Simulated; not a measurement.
# PtSe: LDA, GGA and meta-GGA on one cell

How much do pressure and electronic structure of PtSe hang on the functional? The cell is held and solved under LDA, PBEsol, r²SCAN. Some runs scale the volume too.

Computed with an electronic-structure code (DFT, scalar-relativistic, functionals as named in each step, unless a step's input says otherwise).

1 further run of the same task is left out (set aside as unsound or not needed).

**1. The structure to begin with**

Symmetry: Fm-3m, No. 225, cubic system. The conventional cell has a = 5.288 Å, b = 5.288 Å, c = 5.288 Å, α = 90.00°, β = 90.00°, γ = 90.00°. Pt (site symmetry m-3m) is surrounded by 6 Se at 2.64 Å. Se (site symmetry m-3m) has 6 Pt at 2.64 Å as nearest neighbours.

Coordinates:

```
CELL_PARAMETERS angstrom
0.00000 2.64397 2.64397
2.64397 0.00000 2.64397
2.64397 2.64397 0.00000
ATOMIC_POSITIONS crystal
Pt 0.00000 0.00000 0.00000
Se 0.50000 0.50000 0.50000
```

Atoms are numbered in the order of the input: Pt1, Se2.

**2. LDA, LAPW**

Contents of input.yaml:

```yaml
crystal:
  lattice:
    - [0.0, 2.6439660098, 2.6439660098]
    - [2.6439660098, 0.0, 2.6439660098]
    - [2.6439660098, 2.6439660098, 0.0]
  atoms:
    - { symbol: Pt, position: [0.0, 0.0, 0.0] }
    - { symbol: Se, position: [0.5, 0.5, 0.5] }
kpoints:
  mp_grid: { grid: [11, 11, 11] }
  band_path:
    path:
      - [0.0, 0.0, 0.0]
      - [0.5, 0.0, 0.5]
      - [0.625, 0.25, 0.625]
      - [0.375, 0.375, 0.75]
      - [0.0, 0.0, 0.0]
      - [0.5, 0.5, 0.5]
      - [0.5, 0.25, 0.75]
      - [0.5, 0.0, 0.5]
    npoints: 5
scf:
  occupations: { method: fermi_dirac, width: 0.03 }
hamiltonian:
  xc: lda
  pseudopotentials: { kind: all_electron, lapw: { basis_error: 0.0005 } }
output:
  forces: true
  stress: true
  eigenvalues: true
```

What it wrote, shortened:

```text
LAPW: plane waves up to 8.808 Å⁻¹, error target 5.0e-4 eV per atom; small_component_spin mean_spin; Se in spheres of 1.268 Å, 24 of its electrons in bands, Dirac shells []; Pt in spheres of 1.376 Å, 42 of its electrons in bands, Dirac shells []
[...]
Pseudopotentials: kind: all_electron
Pseudopotential: Pt, LAPW, valence charge 42, Koelling and Harmon's equation, gaussian nucleus
Pseudopotential: Se, LAPW, valence charge 24, Koelling and Harmon's equation, gaussian nucleus
Functional definition: SPW92
[...]
Crystal: 2 atoms, lattice volume = 36.966 Å³
Basis set: ecut = 295.57327414771345 eV, 411 PW (Γ), exchange–correlation at level 2
Bands: 40, of which v1, the nominal top of the filled ones, is band 33 counted from 1 (32 counted from 0)
Symmetry: 48 space group operations
Space group: Fm-3m (ITA 225), of the structure as read, at distance tolerance 3.3e-5 Å
k-points: 56 of 1331
[...]
SCF iter   1: F=—  HF=-566719.664302 eV  |F-HF|=—  |Δ(HF+E_count)|=         —  Δρ=1.84e-2  dr2=1.14e-1  ethr=1.72e-4  ⟨swp⟩=3.0  Hψ=14147  notcnv=0
[...]
the basis was enlarged: its passes take 425.2 KiB over the memory plan, 1 of 1 planned eigensolver slots
[...]
SCF iter   7: F=-566719.459348 eV  HF=-566719.459348 eV  |F-HF|=1.43e-8  |Δ(HF+E_count)|=   3.31e-6  Δρ=1.75e-5  dr2=6.75e-8  ethr=1.06e-9  ⟨swp⟩=2.0  Hψ=6501  notcnv=0
[...]
NSCF: frozen V_eff on 36 k-points
SCF converged after 7 iterations
Free energy (F): -566719.459348 eV
[...]
E sigma→0 (E₀):  -566719.457611 eV
Entropy (-TS):   -0.003474 eV (-1.737 meV/atom)
Fermi energy:    17.785636 eV
[...]
--- Forces (eV/Å), atoms counted from 1 ---
  atom   1  Pt     0.00000000     0.00000000    -0.00000000
  atom   2  Se     0.00000000    -0.00000000     0.00000000
[...]
--- Stress (GPa, compression-positive) ---
       -9.013154       0.000000       0.000000
        0.000000      -9.013154      -0.000000
        0.000000      -0.000000      -9.013154
  P = ⅓ Tr σ = -9.0132 GPa (-90.132 kbar)
--- Band table (eV; the first three rows and the last of 56) ---
[...]
```

Run time: 14 s. Hardware: 1 thread, shared host.

In short: pressure -9.01 GPa; no gap.

**3. LDA, PAW**

input.yaml: that of step 2 with these lines changed.

```diff
@@ -25,3 +25,3 @@
   xc: lda
-  pseudopotentials: { kind: all_electron, lapw: { basis_error: 0.0005 } }
+  pseudopotentials: { kind: paw }
 output:
@@ -30 +30,2 @@
   eigenvalues: true
+  efg: { contact_densities: true }
```

What it wrote, shortened:

```text
Pt: output.efg is read without spin–orbit coupling, which moves field gradients at and beside such atoms by some per cent and up to a factor of two; PAW files take it under magnetization.noncollinear and magnetization.spin_orbit
[...]
Pseudopotentials: kind: paw
Pseudopotential: Pt, paw, valence charge 18, recommended cutoff 420 eV (normal)
Pseudopotential: Se, paw, valence charge 16, recommended cutoff 420 eV (normal)
[... 1 set-up line as earlier in the session ...]
[...]
Crystal: 2 atoms, lattice volume = 36.966 Å³
Basis set: ecut = 420 eV, 725 PW (Γ)
Bands: 21, of which v1, the nominal top of the filled ones, is band 17 counted from 1 (16 counted from 0)
[... 2 set-up lines as earlier in the session ...]
k-points: 56 of 1331
[...]
Free energy (F): -17628.261941 eV
[...]
E sigma→0 (E₀):  -17628.260205 eV
Entropy (-TS):   -0.003471 eV (-1.735 meV/atom)
Fermi energy:    15.147567 eV
[...]
--- Forces (eV/Å), atoms counted from 1 ---
  atom   1  Pt    -0.00000000     0.00000000     0.00000000
  atom   2  Se    -0.00000000     0.00000000    -0.00000000
[...]
--- Stress (GPa, compression-positive) ---
       -9.019093       0.000000       0.000000
        0.000000      -9.019093      -0.000000
        0.000000       0.000000      -9.019093
  P = ⅓ Tr σ = -9.0191 GPa (-90.191 kbar)
--- PAW observables at the nuclei: V_zz in 10²¹ V/m², potentials from the cell's mean, atoms counted from 1 ---
  atom   1  Pt V_zz =    -0.000000   η = 0.0000   by run symmetry: forbidden
            electrostatic potential = -16119.105395 V   contact ρ = 12038551.171080 e/Å³
  atom   2  Se V_zz =    +0.000000   η = 0.0000   by run symmetry: forbidden
            electrostatic potential = -4717.562010 V   contact ρ = 261638.589862 e/Å³
--- Band table (eV; the first three rows and the last of 56) ---
[... band rows left out ...]
[...]
```

Wall time 3.3 s (1 thread, shared host).

In short: pressure -9.02 GPa; no gap.

**4. PBEsol, LAPW**

input.yaml: that of step 3 with these lines changed.

```diff
@@ -24,4 +24,4 @@
 hamiltonian:
-  xc: lda
-  pseudopotentials: { kind: paw }
+  xc: pbesol
+  pseudopotentials: { kind: all_electron, lapw: { basis_error: 0.0005 } }
 output:
@@ -30,2 +30 @@
   eigenvalues: true
-  efg: { contact_densities: true }
```

What it wrote, shortened:

```text
LAPW: plane waves up to 8.807 Å⁻¹, error target 5.0e-4 eV per atom; small_component_spin mean_spin; Se in spheres of 1.268 Å, 24 of its electrons in bands, Dirac shells []; Pt in spheres of 1.376 Å, 42 of its electrons in bands, Dirac shells []
[...]
[... 3 set-up lines as earlier in the session ...]
Functional definition: PBEsol
[...]
Crystal: 2 atoms, lattice volume = 36.966 Å³
Basis set: ecut = 295.51260081416564 eV, 411 PW (Γ), exchange–correlation at level 2
Bands: 40, of which v1, the nominal top of the filled ones, is band 33 counted from 1 (32 counted from 0)
[... 2 set-up lines as earlier in the session ...]
k-points: 56 of 1331
[...]
the basis was enlarged: its passes take 432.7 KiB over the memory plan, 1 of 1 planned eigensolver slots
[...]
SCF iter   8: F=-566898.997745 eV  HF=-566898.997745 eV  |F-HF|=5.82e-10  |Δ(HF+E_count)|=   8.03e-9  Δρ=1.47e-6  dr2=1.80e-10  ethr=5.59e-11  ⟨swp⟩=2.0  Hψ=6501  notcnv=0
[...]
NSCF: frozen V_eff on 36 k-points
SCF converged after 8 iterations
Free energy (F): -566898.997745 eV
[...]
E sigma→0 (E₀):  -566898.996158 eV
Entropy (-TS):   -0.003173 eV (-1.587 meV/atom)
Fermi energy:    17.978091 eV
[...]
--- Forces (eV/Å), atoms counted from 1 ---
  atom   1  Pt    -0.00000000     0.00000000     0.00000000
  atom   2  Se     0.00000000    -0.00000000     0.00000000
[...]
--- Stress (GPa, compression-positive) ---
       -6.171653       0.000000       0.000000
        0.000000      -6.171653      -0.000000
        0.000000      -0.000000      -6.171653
  P = ⅓ Tr σ = -6.1717 GPa (-61.717 kbar)
--- Band table (eV; the first three rows and the last of 56) ---
[...]
```

Run time: 16 s. Hardware: 1 thread, shared host.

Result: pressure -6.17 GPa; no gap.

**5. PBEsol, PAW**

input.yaml: that of step 4 with these lines changed.

```diff
@@ -25,3 +25,3 @@
   xc: pbesol
-  pseudopotentials: { kind: all_electron, lapw: { basis_error: 0.0005 } }
+  pseudopotentials: { kind: paw }
 output:
@@ -30 +30,2 @@
   eigenvalues: true
+  efg: { contact_densities: true }
```

What it wrote, shortened:

```text
Pt: output.efg is read without spin–orbit coupling, which moves field gradients at and beside such atoms by some per cent and up to a factor of two; PAW files take it under magnetization.noncollinear and magnetization.spin_orbit
[...]
[... 4 set-up lines as earlier in the session ...]
[...]
Crystal: 2 atoms, lattice volume = 36.966 Å³
Basis set: ecut = 420 eV, 725 PW (Γ), exchange–correlation on 50×50×50 points (8 copies of the dense FFT grid, shifted against one another)
Bands: 21, of which v1, the nominal top of the filled ones, is band 17 counted from 1 (16 counted from 0)
[... 2 set-up lines as earlier in the session ...]
k-points: 56 of 1331
[...]
Free energy (F): -17808.065549 eV
[...]
E sigma→0 (E₀):  -17808.063963 eV
Entropy (-TS):   -0.003172 eV (-1.586 meV/atom)
Fermi energy:    15.343796 eV
[...]
--- Forces (eV/Å), atoms counted from 1 ---
  atom   1  Pt    -0.00000000     0.00000000    -0.00000000
  atom   2  Se    -0.00000000     0.00000000    -0.00000000
[...]
--- Stress (GPa, compression-positive) ---
       -6.172326      -0.000000      -0.000000
        0.000000      -6.172326       0.000000
        0.000000       0.000000      -6.172326
  P = ⅓ Tr σ = -6.1723 GPa (-61.723 kbar)
--- PAW observables at the nuclei: V_zz in 10²¹ V/m², potentials from the cell's mean, atoms counted from 1 ---
  atom   1  Pt V_zz =    -0.000000   η = 0.0000   by run symmetry: forbidden
            electrostatic potential = -16118.958495 V   contact ρ = 12069312.673181 e/Å³
  atom   2  Se V_zz =    -0.000000   η = 0.0000   by run symmetry: forbidden
            electrostatic potential = -4717.472690 V   contact ρ = 262409.334988 e/Å³
--- Band table (eV; the first three rows and the last of 56) ---
[... band rows left out ...]
[...]
```

Wall time 3.4 s (1 thread, shared host).

This run gives: pressure -6.17 GPa; no gap.

**6. r²SCAN, LAPW**

input.yaml: that of step 5 with these lines changed.

```diff
@@ -24,4 +24,4 @@
 hamiltonian:
-  xc: pbesol
-  pseudopotentials: { kind: paw }
+  xc: r2scan
+  pseudopotentials: { kind: all_electron, lapw: { basis_error: 0.0005 } }
 output:
@@ -30,2 +30 @@
   eigenvalues: true
-  efg: { contact_densities: true }
```

What it wrote, shortened:

```text
LAPW: plane waves up to 8.807 Å⁻¹, error target 5.0e-4 eV per atom; small_component_spin mean_spin; Se in spheres of 1.268 Å, 24 of its electrons in bands, Dirac shells []; Pt in spheres of 1.376 Å, 42 of its electrons in bands, Dirac shells []
[...]
[... 3 set-up lines as earlier in the session ...]
Functional definition: r2SCAN
[...]
Crystal: 2 atoms, lattice volume = 36.966 Å³
Basis set: ecut = 295.5028731919821 eV, 411 PW (Γ), exchange–correlation at level 3
Bands: 40, of which v1, the nominal top of the filled ones, is band 33 counted from 1 (32 counted from 0)
[... 2 set-up lines as earlier in the session ...]
k-points: 56 of 1331
[...]
the basis was enlarged: its passes take 3.1 MiB over the memory plan, 1 of 1 planned eigensolver slots
[...]
SCF iter   8: F=-567152.373145 eV  HF=-567152.373145 eV  |F-HF|=1.01e-8  |Δ(HF+E_count)|=   1.47e-7  Δρ=4.34e-6  dr2=2.89e-9  dr2_τ=1.81e-9  ethr=7.06e-11  ⟨swp⟩=3.0  Hψ=6954  notcnv=0
[...]
NSCF: frozen V_eff on 36 k-points
SCF converged after 8 iterations
Free energy (F): -567152.373145 eV
[...]
E sigma→0 (E₀):  -567152.371542 eV
Entropy (-TS):   -0.003205 eV (-1.602 meV/atom)
Fermi energy:    17.955489 eV
[...]
--- Forces (eV/Å), atoms counted from 1 ---
  atom   1  Pt     0.00000000     0.00000000     0.00000000
  atom   2  Se     0.00000000    -0.00000000    -0.00000000
[...]
--- Stress (GPa, compression-positive) ---
       -3.069340      -0.000000       0.000000
       -0.000000      -3.069340       0.000000
        0.000000       0.000000      -3.069340
  P = ⅓ Tr σ = -3.0693 GPa (-30.693 kbar)
--- Band table (eV; the first three rows and the last of 56) ---
[...]
```

Run time: 20 s. Hardware: 1 thread, shared host.

Result: pressure -3.07 GPa; no gap.

**7. r²SCAN, PAW**

input.yaml: that of step 6 with these lines changed.

```diff
@@ -25,3 +25,3 @@
   xc: r2scan
-  pseudopotentials: { kind: all_electron, lapw: { basis_error: 0.0005 } }
+  pseudopotentials: { kind: paw }
 output:
@@ -30 +30,2 @@
   eigenvalues: true
+  efg: { contact_densities: true }
```

What it wrote, shortened:

```text
Pt: output.efg is read without spin–orbit coupling, which moves field gradients at and beside such atoms by some per cent and up to a factor of two; PAW files take it under magnetization.noncollinear and magnetization.spin_orbit
[...]
[... 1 set-up line as earlier in the session ...]
Pseudopotential: Pt, paw, valence charge 18, recommended cutoff 500 eV (meta_gga)
Pseudopotential: Se, paw, valence charge 16, recommended cutoff 500 eV (meta_gga)
[... 1 set-up line as earlier in the session ...]
[...]
Crystal: 2 atoms, lattice volume = 36.966 Å³
Basis set: ecut = 500 eV, 941 PW (Γ), exchange–correlation on 120×120×120 points (64 copies of the dense FFT grid, shifted against one another)
Bands: 21, of which v1, the nominal top of the filled ones, is band 17 counted from 1 (16 counted from 0)
[... 2 set-up lines as earlier in the session ...]
[...]
Free energy (F): -18015.021181 eV
[...]
E sigma→0 (E₀):  -18015.019585 eV
Entropy (-TS):   -0.003191 eV (-1.595 meV/atom)
Fermi energy:    15.330787 eV
[...]
--- Forces (eV/Å), atoms counted from 1 ---
  atom   1  Pt    -0.00000000    -0.00000000    -0.00000000
  atom   2  Se     0.00000000     0.00000000    -0.00000000
[...]
--- Stress (GPa, compression-positive) ---
       -3.072890       0.000000       0.000000
        0.000000      -3.072890      -0.000000
        0.000000      -0.000000      -3.072890
  P = ⅓ Tr σ = -3.0729 GPa (-30.729 kbar)
--- PAW observables at the nuclei: V_zz in 10²¹ V/m², potentials from the cell's mean, atoms counted from 1 ---
  atom   1  Pt V_zz =    +0.000000   η = 0.0000   by run symmetry: forbidden
            electrostatic potential = -16119.241768 V   contact ρ = 12079115.521725 e/Å³
  atom   2  Se V_zz =    +0.000000   η = 0.0000   by run symmetry: forbidden
            electrostatic potential = -4718.066938 V   contact ρ = 262668.172154 e/Å³
--- Band table (eV; the first three rows and the last of 56) ---
[... band rows left out ...]
[...]
```

Run time: 6.2 s. Hardware: 1 thread, shared host.

Read from it: pressure -3.07 GPa; no gap.

**8. r²SCAN, LAPW, volume × 1.04**

Contents of input.yaml:

```yaml
crystal:
  lattice:
    - [0.0, 2.6787590262, 2.6787590262]
    - [2.6787590262, 0.0, 2.6787590262]
    - [2.6787590262, 2.6787590262, 0.0]
  atoms:
    - { symbol: Pt, position: [0.0, 0.0, 0.0] }
    - { symbol: Se, position: [0.5, 0.5, 0.5] }
kpoints:
  mp_grid: { grid: [11, 11, 11] }
scf:
  occupations: { method: fermi_dirac, width: 0.03 }
hamiltonian:
  xc: r2scan
  pseudopotentials: { kind: all_electron, lapw: { basis_error: 0.0005 } }
output:
  forces: true
  stress: true
  eigenvalues: true
```

What it wrote, shortened:

```text
LAPW: plane waves up to 8.662 Å⁻¹, error target 5.0e-4 eV per atom; small_component_spin mean_spin; Se in spheres of 1.283 Å, 24 of its electrons in bands, Dirac shells []; Pt in spheres of 1.396 Å, 42 of its electrons in bands, Dirac shells []
[...]
[... 4 set-up lines as earlier in the session ...]
[...]
Crystal: 2 atoms, lattice volume = 38.444 Å³
Basis set: ecut = 285.874446689085 eV, 411 PW (Γ), exchange–correlation at level 3
Bands: 40, of which v1, the nominal top of the filled ones, is band 33 counted from 1 (32 counted from 0)
[... 1 set-up line as earlier in the session ...]
Space group: Fm-3m (ITA 225), of the structure as read, at distance tolerance 3.4e-5 Å
k-points: 56 of 1331
[...]
the basis was enlarged: its passes take 3.1 MiB over the memory plan, 1 of 1 planned eigensolver slots
[...]
SCF iter   8: F=-567152.322729 eV  HF=-567152.322729 eV  |F-HF|=1.01e-8  |Δ(HF+E_count)|=   1.54e-7  Δρ=4.04e-6  dr2=2.84e-9  dr2_τ=1.55e-9  ethr=7.45e-11  ⟨swp⟩=3.0  Hψ=6971  notcnv=0
[...]
SCF converged after 8 iterations
Free energy (F): -567152.322729 eV
[...]
E sigma→0 (E₀):  -567152.321048 eV
Entropy (-TS):   -0.003361 eV (-1.680 meV/atom)
Fermi energy:    16.984296 eV
[...]
--- Forces (eV/Å), atoms counted from 1 ---
  atom   1  Pt     0.00000000     0.00000000    -0.00000000
  atom   2  Se    -0.00000000     0.00000000     0.00000000
[...]
--- Stress (GPa, compression-positive) ---
       -7.659902       0.000000      -0.000000
        0.000000      -7.659902      -0.000000
       -0.000000      -0.000000      -7.659902
  P = ⅓ Tr σ = -7.6599 GPa (-76.599 kbar)
--- Band table (eV; the first three rows and the last of 56) ---
[...]
```

Wall time 17 s (1 thread, shared host).

Read from it: pressure -7.66 GPa; no gap.

**9. r²SCAN, PAW, volume × 1.04**

input.yaml: that of step 8 with these lines changed.

```diff
@@ -14,3 +14,3 @@
   xc: r2scan
-  pseudopotentials: { kind: all_electron, lapw: { basis_error: 0.0005 } }
+  pseudopotentials: { kind: paw }
 output:
@@ -19 +19,2 @@
   eigenvalues: true
+  efg: { contact_densities: true }
```

What it wrote, shortened:

```text
Pt: output.efg is read without spin–orbit coupling, which moves field gradients at and beside such atoms by some per cent and up to a factor of two; PAW files take it under magnetization.noncollinear and magnetization.spin_orbit
[...]
[... 4 set-up lines as earlier in the session ...]
[...]
Crystal: 2 atoms, lattice volume = 38.444 Å³
Basis set: ecut = 500 eV, 941 PW (Γ), exchange–correlation on 120×120×120 points (64 copies of the dense FFT grid, shifted against one another)
Bands: 21, of which v1, the nominal top of the filled ones, is band 17 counted from 1 (16 counted from 0)
[... 2 set-up lines as earlier in the session ...]
[...]
Free energy (F): -18014.970756 eV
[...]
E sigma→0 (E₀):  -18014.969081 eV
Entropy (-TS):   -0.003351 eV (-1.675 meV/atom)
Fermi energy:    14.460786 eV
[...]
--- Forces (eV/Å), atoms counted from 1 ---
  atom   1  Pt    -0.00000000     0.00000000     0.00000000
  atom   2  Se     0.00000000     0.00000000     0.00000000
[...]
--- Stress (GPa, compression-positive) ---
       -7.660888       0.000000      -0.000000
        0.000000      -7.660888      -0.000000
       -0.000000       0.000000      -7.660888
  P = ⅓ Tr σ = -7.6609 GPa (-76.609 kbar)
--- PAW observables at the nuclei: V_zz in 10²¹ V/m², potentials from the cell's mean, atoms counted from 1 ---
  atom   1  Pt V_zz =    +0.000000   η = 0.0000   by run symmetry: forbidden
            electrostatic potential = -16118.349676 V   contact ρ = 12079092.104628 e/Å³
  atom   2  Se V_zz =    +0.000000   η = 0.0000   by run symmetry: forbidden
            electrostatic potential = -4717.152883 V   contact ρ = 262669.681468 e/Å³
--- Band table (eV; the first three rows and the last of 56) ---
[... band rows left out ...]
[...]
```

It took 4.6 s on 1 thread, shared host.

Read from it: pressure -7.66 GPa; no gap.

**10. Comparison**

```
                        run  pressure (GPa)  SCF cycles, all passes
                  LDA, LAPW           -9.01                       7
                   LDA, PAW           -9.02                       6
               PBEsol, LAPW           -6.17                       8
                PBEsol, PAW           -6.17                       6
               r²SCAN, LAPW           -3.07                       8
                r²SCAN, PAW           -3.07                       7
r²SCAN, LAPW, volume × 1.04           -7.66                       8
 r²SCAN, PAW, volume × 1.04           -7.66                       7
```

**11. Summary of results**

| quantity | value |
| --- | --- |
| pressure, LDA (LAPW) | -9.01 GPa |
| pressure, PBEsol (LAPW) | -6.17 GPa |
| pressure, r²SCAN (LAPW) | -3.07 GPa |
| pressure, r²SCAN, LAPW, volume × 1.04 | -7.66 GPa |

What this shows: LAPW pressures run LDA (-9.0 GPa) < PBEsol (-6.2 GPa) < r²SCAN (-3.1 GPa); a lower pressure means a smaller equilibrium volume. Over the pairs set side by side here (LDA, PBEsol, r²SCAN, r²SCAN), PAW stays within 0.01 GPa of LAPW. Spin-orbit coupling is left out, though the cell holds Pt; in elements this heavy it can shift bands and gaps by tenths of an eV.
